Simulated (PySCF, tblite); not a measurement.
# C4H10BNSe: geometry, infrared bands and NMR shifts

What infrared bands and NMR shifts should C4H10BNSe (`[BH3-][N+]#C[Se]CCC`) show?

Programs: tblite 0.8.0 and PySCF 2.14.0, with density-fitted response routines of our own. Each step states its level of theory. These are calculated values for one molecule in the gas phase, unless marked as measured. Atoms count from 0, in the outputs and in this text.

## (1) The molecule as given

17 atoms, charge 0, multiplicity 1; geometry from: force field or distance geometry start.

Bonds of the start (Å): B0–N1 1.52, N1–C2 1.14, C2–Se3 1.91, Se3–C4 1.94, C4–C5 1.49, C5–C6 1.51, B0–H7 1.18, B0–H8 1.19, B0–H9 1.18, C4–H10 1.13, C4–H11 1.11, C5–H12 1.13, C5–H13 1.12, C6–H14 1.10, C6–H15 1.12, C6–H16 1.12.

## (2) Geometry optimisation with GFN2-xTB

The job: settings as JSON, then the geometry in Å.

```
{"job": {"kind": "relax", "xc": "GFN2-xTB", "basis": "xTB"}, "charge": 0, "multiplicity": 1}
B      3.795700     0.503600     0.820300
N      2.586200     0.147200    -0.025000
C      1.679600    -0.126100    -0.664700
Se     0.156300    -0.518000    -1.753100
C     -1.280800    -1.273900    -0.699800
C     -1.874700    -0.351900     0.311600
C     -2.460800     0.918700    -0.245600
H      4.411400    -0.472900     1.042200
H      3.368700     0.922600     1.852800
H      4.428100     1.356300     0.315500
H     -2.124500    -1.588000    -1.379800
H     -0.940300    -2.183500    -0.167300
H     -2.742200    -0.885300     0.806000
H     -1.093600    -0.102900     1.072400
H     -1.841600     1.372700    -1.039600
H     -3.503100     0.680900    -0.583100
H     -2.571400     1.612400     0.626400
```

On the command line:

```sh
$ OMP_NUM_THREADS=1 python probes_run.py task.json out
```

One launch serves the whole session: the jobs run in the order shown.

Output:

```text
step      E/eV     max force
  0    -569.66925    3.131
  1    -569.71990    5.311
  2    -569.93050    0.842
  3    -569.98684    0.893
  4    -570.04809    1.035
  5    -570.09425    0.653
  6    -570.13157    0.567
  7    -570.16069    0.410
  8    -570.17355    0.322
  9    -570.18309    0.274
 10    -570.19273    0.294
 11    -570.20051    0.262
 12    -570.20563    0.212
 13    -570.21055    0.220
 14    -570.21738    0.241
 15    -570.22452    0.242
 16    -570.23010    0.196
 17    -570.23455    0.164
 18    -570.23989    0.203
 19    -570.24686    0.249
 20    -570.25381    0.226
 21    -570.25842    0.126
 22    -570.26132    0.118
 23    -570.26373    0.133
 24    -570.26598    0.138
 25    -570.26785    0.110
 26    -570.26921    0.091
 27    -570.27049    0.088
 28    -570.27198    0.104
 29    -570.27361    0.112
 30    -570.27528    0.086
 31    -570.27693    0.089
 32    -570.27859    0.097
 33    -570.28029    0.100
 34    -570.28193    0.089
 35    -570.28341    0.086
 36    -570.28488    0.088
 37    -570.28645    0.100
 38    -570.28799    0.087
 39    -570.28929    0.077
 40    -570.29032    0.074
 41    -570.29129    0.064
 42    -570.29221    0.068
 43    -570.29289    0.052
 44    -570.29339    0.052
 45    -570.29397    0.062
 46    -570.29471    0.066
 47    -570.29549    0.068
 48    -570.29609    0.053
 49    -570.29646    0.049
 50    -570.29675    0.055
 51    -570.29710    0.058
 52    -570.29768    0.068
 53    -570.29812    0.047
 54    -570.29848    0.040
 55    -570.29877    0.036
 56    -570.29913    0.055
 57    -570.29959    0.067
 58    -570.30014    0.056
 59    -570.30063    0.049
 60    -570.30101    0.045
 61    -570.30133    0.052
 62    -570.30167    0.042
 63    -570.30198    0.043
 64    -570.30221    0.035
 65    -570.30239    0.034
 66    -570.30259    0.035
 67    -570.30281    0.033
 68    -570.30301    0.030
 69    -570.30318    0.030
 70    -570.30336    0.040
 71    -570.30362    0.042
 72    -570.30389    0.036
 73    -570.30409    0.028
 74    -570.30419    0.022
 75    -570.30428    0.023
 76    -570.30437    0.026
 77    -570.30447    0.020
 78    -570.30455    0.025
 79    -570.30461    0.027
 80    -570.30467    0.024
 81    -570.30474    0.021
 82    -570.30482    0.030
 83    -570.30491    0.027
 84    -570.30498    0.021
 85    -570.30506    0.020
 86    -570.30518    0.044
 87    -570.30537    0.072
 88    -570.30564    0.084
 89    -570.30591    0.063
 90    -570.30609    0.030
 91    -570.30620    0.037
 92    -570.30632    0.054
 93    -570.30645    0.056
 94    -570.30654    0.028
 95    -570.30657    0.010
 96    -570.30658    0.014
 97    -570.30659    0.017
 98    -570.30662    0.020
 99    -570.30667    0.025
100    -570.30674    0.019
101    -570.30682    0.020
102    -570.30687    0.026
103    -570.30693    0.023
104    -570.30700    0.038
105    -570.30705    0.058
106    -570.30712    0.030
107    -570.30719    0.022
108    -570.30725    0.015
109    -570.30728    0.012
110    -570.30732    0.014
111    -570.30735    0.010
```

Step by step: (not every step is listed)

| step | energy from step 0 (eV) | largest force (eV/Å) |
| --- | --- | --- |
| 0 | 0.0000 | 3.1314 |
| 1 | -0.0507 | 5.3107 |
| 2 | -0.2613 | 0.8419 |
| 3 | -0.3176 | 0.8932 |
| 4 | -0.3788 | 1.0354 |
| 5 | -0.4250 | 0.6525 |
| 6 | -0.4623 | 0.5666 |
| 7 | -0.4914 | 0.4101 |
| 8 | -0.5043 | 0.3219 |
| 17 | -0.5653 | 0.1642 |
| 26 | -0.6000 | 0.0908 |
| 35 | -0.6142 | 0.0855 |
| 44 | -0.6241 | 0.0522 |
| 53 | -0.6289 | 0.0471 |
| 62 | -0.6324 | 0.0421 |
| 71 | -0.6344 | 0.0423 |
| 80 | -0.6354 | 0.0244 |
| 89 | -0.6367 | 0.0633 |
| 98 | -0.6374 | 0.0198 |
| 106 | -0.6379 | 0.0303 |
| 107 | -0.6379 | 0.0220 |
| 108 | -0.6380 | 0.0150 |
| 109 | -0.6380 | 0.0121 |
| 110 | -0.6381 | 0.0142 |
| 111 | -0.6381 | 0.0099 |

Close pairs (by a distance rule), those that changed most:

| bond | before (Å) | after (Å) | change (Å) |
| --- | --- | --- | --- |
| C2–Se3 | 1.913 | 1.798 | -0.114 |
| B0–N1 | 1.518 | 1.456 | -0.063 |
| Se3–C4 | 1.935 | 1.993 | +0.057 |
| C5–H12 | 1.132 | 1.093 | -0.039 |
| C4–H10 | 1.128 | 1.092 | -0.037 |
| C6–H16 | 1.120 | 1.087 | -0.033 |
| C6–H15 | 1.121 | 1.088 | -0.033 |
| C4–C5 | 1.492 | 1.518 | +0.026 |

The end geometry stands in the next job.

## (3) Infrared spectrum with GFN2-xTB

The job: settings as JSON, then the geometry in Å.

```
{"job": {"kind": "ir", "xc": "GFN2-xTB", "basis": "xTB"}, "charge": 0, "multiplicity": 1}
B      3.412181     0.395883     0.868740
N      2.342707     0.118063    -0.078686
C      1.469691    -0.129816    -0.801259
Se     0.154991    -0.457672    -1.983646
C     -1.133619    -1.234867    -0.677635
C     -1.569168    -0.247091     0.389227
C     -2.390412     0.899975    -0.181449
H      3.968586    -0.637004     1.077638
H      2.883932     0.860183     1.832947
H      4.103375     1.197068     0.318224
H     -1.977156    -1.566849    -1.285674
H     -0.638949    -2.105260    -0.243673
H     -2.163698    -0.793331     1.126614
H     -0.688292     0.147311     0.902585
H     -1.807261     1.453262    -0.917055
H     -3.290229     0.525128    -0.665556
H     -2.683678     1.587049     0.607673
```

Output:

```text
mode    cm-1     km/mol
  1      15.4      1.01
  2      25.4      0.80
  3      64.6      1.68
  4     114.7      0.12
  5     137.3      1.90
  6     173.8      0.08
  7     206.2      0.17
  8     269.9      0.18
  9     275.2      0.84
 10     321.6      2.99
 11     395.0      1.98
 12     429.7      6.91
 13     518.4      7.14
 14     782.8     17.97
 15     824.6     13.75
 16     840.8     10.90
 17     850.1      8.02
 18     896.3    183.41
 19     932.3      5.19
 20    1022.8      6.99
 21    1053.5      0.60
 22    1089.9     19.79
 23    1110.0      0.36
 24    1152.4      7.52
 25    1163.6     18.73
 26    1185.1      0.90
 27    1211.2     27.67
 28    1252.1     15.41
 29    1335.9      1.66
 30    1414.1      8.22
 31    1420.7      2.37
 32    1476.8      2.31
 33    1492.8      2.84
 34    1498.0      4.72
 35    2219.7    155.99
 36    2405.9    141.58
 37    2419.0    188.21
 38    2438.3    263.89
 39    2959.0     20.74
 40    2966.4      6.27
 41    2971.4     16.73
 42    2978.0     19.36
 43    3012.8     46.57
 44    3030.7     28.74
 45    3051.5     21.26
```

Which atoms move in the most intense modes:

| cm⁻¹ | km/mol | atoms |
| --- | --- | --- |
| 896 | 183.4 | B0 35 %, C2 26 %, N1 25 % |
| 1211 | 27.7 | H10 29 %, H11 24 %, C4 11 % |
| 2220 | 156.0 | C2 53 %, N1 46 % |
| 2406 | 141.6 | H8 52 %, H9 38 % |
| 2419 | 188.2 | H9 46 %, H8 33 %, H7 14 % |
| 2438 | 263.9 | H7 79 % |
| 3013 | 46.6 | H14 91 % |
| 3031 | 28.7 | H15 91 % |

## (4) Nuclear shieldings: PBE0/pcSseg-1

Settings changed since step 3:

```diff
@@ -1,2 +1,2 @@
-{"job": {"kind": "ir", "xc": "GFN2-xTB", "basis": "xTB"}, "charge": 0, "multiplicity": 1}
+{"job": {"kind": "nmr", "xc": "PBE0", "basis": "pcSseg-1"}, "charge": 0, "multiplicity": 1}
 B      3.412181     0.395883     0.868740
```

Method: GIAO PBE0/pcSseg-1 NMR shielding, non-relativistic, gas phase.

Output:

```text
coarse grid: 63072 points
cycle   1  E = -2638.5865120272  dE = -2.203e-01  |g| = 8.750e-01  |ddm| = 3.766e+00
cycle   2  E = -2638.3492401100  dE =  2.373e-01  |g| = 1.222e+00  |ddm| = 1.429e+00
cycle   3  E = -2638.6458409326  dE = -2.966e-01  |g| = 4.620e-01  |ddm| = 1.141e+00
cycle   4  E = -2638.6909440675  dE = -4.510e-02  |g| = 9.905e-02  |ddm| = 2.913e-01
cycle   5  E = -2638.6926924090  dE = -1.748e-03  |g| = 2.154e-02  |ddm| = 8.995e-02
cycle   6  E = -2638.6928104413  dE = -1.180e-04  |g| = 9.732e-03  |ddm| = 2.958e-02
cycle   7  E = -2638.6928363803  dE = -2.594e-05  |g| = 1.615e-03  |ddm| = 1.060e-02
cycle   8  E = -2638.6928370382  dE = -6.578e-07  |g| = 4.173e-04  |ddm| = 1.819e-03
final grid: 133832 points
cycle   9  E = -2638.6928642422  dE = -1.808e-08  |g| = 5.083e-04  |ddm| = 1.368e-03
cycle  10  E = -2638.6928641165  dE =  1.257e-07  |g| = 9.276e-04  |ddm| = 7.881e-04
cycle  11  E = -2638.6928642907  dE = -1.742e-07  |g| = 1.871e-04  |ddm| = 5.658e-04
cycle  12  E = -2638.6928642992  dE = -8.480e-09  |g| = 1.605e-05  |ddm| = 1.293e-04
cycle  13  E = -2638.6928642993  dE = -5.957e-11  |g| = 5.009e-06  |ddm| = 2.015e-05
converged SCF energy = -2638.6928642993

GIAO shielding tensors (ppm)
atom      isotropic    diamagn.    paramagn.     s11        s22        s33       span
  0 B      142.062     193.824     -51.762    129.046    129.811    167.329     38.283
  1 N      -12.586     328.109    -340.696   -197.258   -135.397    294.895    492.153
  2 C       74.676     271.944    -197.269    -26.639     -4.446    255.111    281.750
  3 Se    1638.879    2996.031   -1357.151   1264.075   1410.872   2241.691    977.616
  4 C      138.848     249.665    -110.817    113.200    143.023    160.322     47.121
  5 C      159.219     248.635     -89.416    151.171    154.967    171.519     20.348
  6 C      172.177     247.601     -75.424    158.107    171.220    187.206     29.099
  7 H       29.739      29.583       0.156     26.230     28.690     34.295      8.065
  8 H       29.593      31.333      -1.740     26.006     28.853     33.919      7.913
  9 H       29.596      28.811       0.784     26.273     28.287     34.228      7.954
 10 H       29.443      30.582      -1.139     23.676     27.762     36.891     13.215
 11 H       27.835      30.930      -3.095     21.248     27.514     34.742     13.494
 12 H       29.660      30.485      -0.825     24.107     27.706     37.167     13.059
 13 H       29.952      33.705      -3.753     24.909     30.025     34.921     10.013
 14 H       29.859      30.423      -0.564     24.237     31.662     33.678      9.440
 15 H       31.004      28.875       2.129     26.802     28.169     38.040     11.237
 16 H       30.313      28.959       1.353     25.683     27.165     38.090     12.407
```

Run time: 30 s. Hardware: 1 thread of Arm Neoverse V2, shared host; peak memory 0.86 GiB.

Shifts follow as δ = σ(reference) − σ, with reference shieldings (ppm) from runs at the same level and on the same kind of geometry: 1H TMS 31.72, 13C TMS 186.9, 15N NH3 267.7, 11B BF3·OEt2 100.1, 77Se Me2Se 1758. The references are single molecules in the gas phase, so shifts against H2O, NH3, PH3, H3PO4 or CFCl3 are not on the usual liquid scales and can be off by tens of ppm. Atoms listed in one row are averaged.

| atoms | environment | σ (ppm) | δ (ppm) |
| --- | --- | --- | --- |
| C2 | nitrilium-type carbon | 74.7 | 112.2 |
| C4 | sp3 CH2 bonded to Se | 138.8 | 48.1 |
| C5 | sp3 CH2 | 159.2 | 27.7 |
| C6 | methyl carbon | 172.2 | 14.7 |
| H10, H11 | hydrogen on an sp3 CH2 bonded to Se | 28.64 | 3.08 |
| H7, H8, H9 | hydrogen on a boron bonded to N | 29.64 | 2.07 |
| H12, H13 | hydrogen on an sp3 CH2 | 29.81 | 1.91 |
| H14, H15, H16 | hydrogen on a methyl carbon | 30.39 | 1.33 |
| B0 | boron bonded to N, 3 H | 142.1 | -42.0 |
| N1 | donor nitrogen of a Lewis adduct | -12.6 | 280.3 |
| Se3 | selenium bonded to 2 C | 1639 | 119 |

The run also stored atomic charges by several schemes (e):

| atoms | Mulliken | IAO | Hirshfeld | ESP fit |
| --- | --- | --- | --- | --- |
| B0 | -0.11 | -0.42 | -0.10 | -0.19 |
| N1 | -0.27 | 0.04 | 0.00 | 0.18 |
| C2 | 0.18 | -0.05 | 0.07 | -0.02 |
| Se3 | 0.16 | 0.34 | 0.20 | 0.11 |
| C4 | -0.28 | -0.34 | -0.06 | -0.42 |
| C5 | -0.26 | -0.25 | -0.07 | 0.26 |
| C6 | -0.28 | -0.42 | -0.12 | -0.23 |

Mayer bond orders: B0–N1 0.81, N1–C2 2.49, C2–Se3 1.03, Se3–C4 0.98, C4–C5 1.01, C5–C6 1.05.

## (5) Summary of results

| quantity | value |
| --- | --- |
| strongest single infrared mode (GFN2-xTB) | 2438 cm⁻¹, 264 km/mol |
| zero-point energy (GFN2-xTB) | 82.1 kcal/mol |
| 13C shifts against TMS (PBE0/pcSseg-1) | 112.2, 48.1, 27.7, 14.7 ppm |
| 1H shifts against TMS (PBE0/pcSseg-1, means over atoms taken as alike) | 3.08, 2.07, 1.91, 1.33 ppm |
| 11B shifts against BF3·OEt2 (PBE0/pcSseg-1) | -42.0 ppm |
| 15N shifts against NH3 (PBE0/pcSseg-1) | 280.3 ppm |
| 77Se shifts against Me2Se (PBE0/pcSseg-1) | 119 ppm |

In words: Over 111 steps the energy fell by 0.638 eV; of the close pairs, C2–Se3 changed most, 1.913 to 1.798 Å. All 45 modes are real, so the xTB geometry is a minimum. The strongest single mode, at 2438 cm⁻¹, moves mainly H7. GFN2-xTB is a fitted tight-binding method: band positions and strengths are rough. Its intensities can rank the bands wrongly. At PBE0/pcSseg-1: The widest tensor belongs to Se3: span 978 ppm, with a paramagnetic part of -1357 ppm. Spin-orbit coupling is left out, which matters for shieldings and couplings at and beside the heavy atoms.
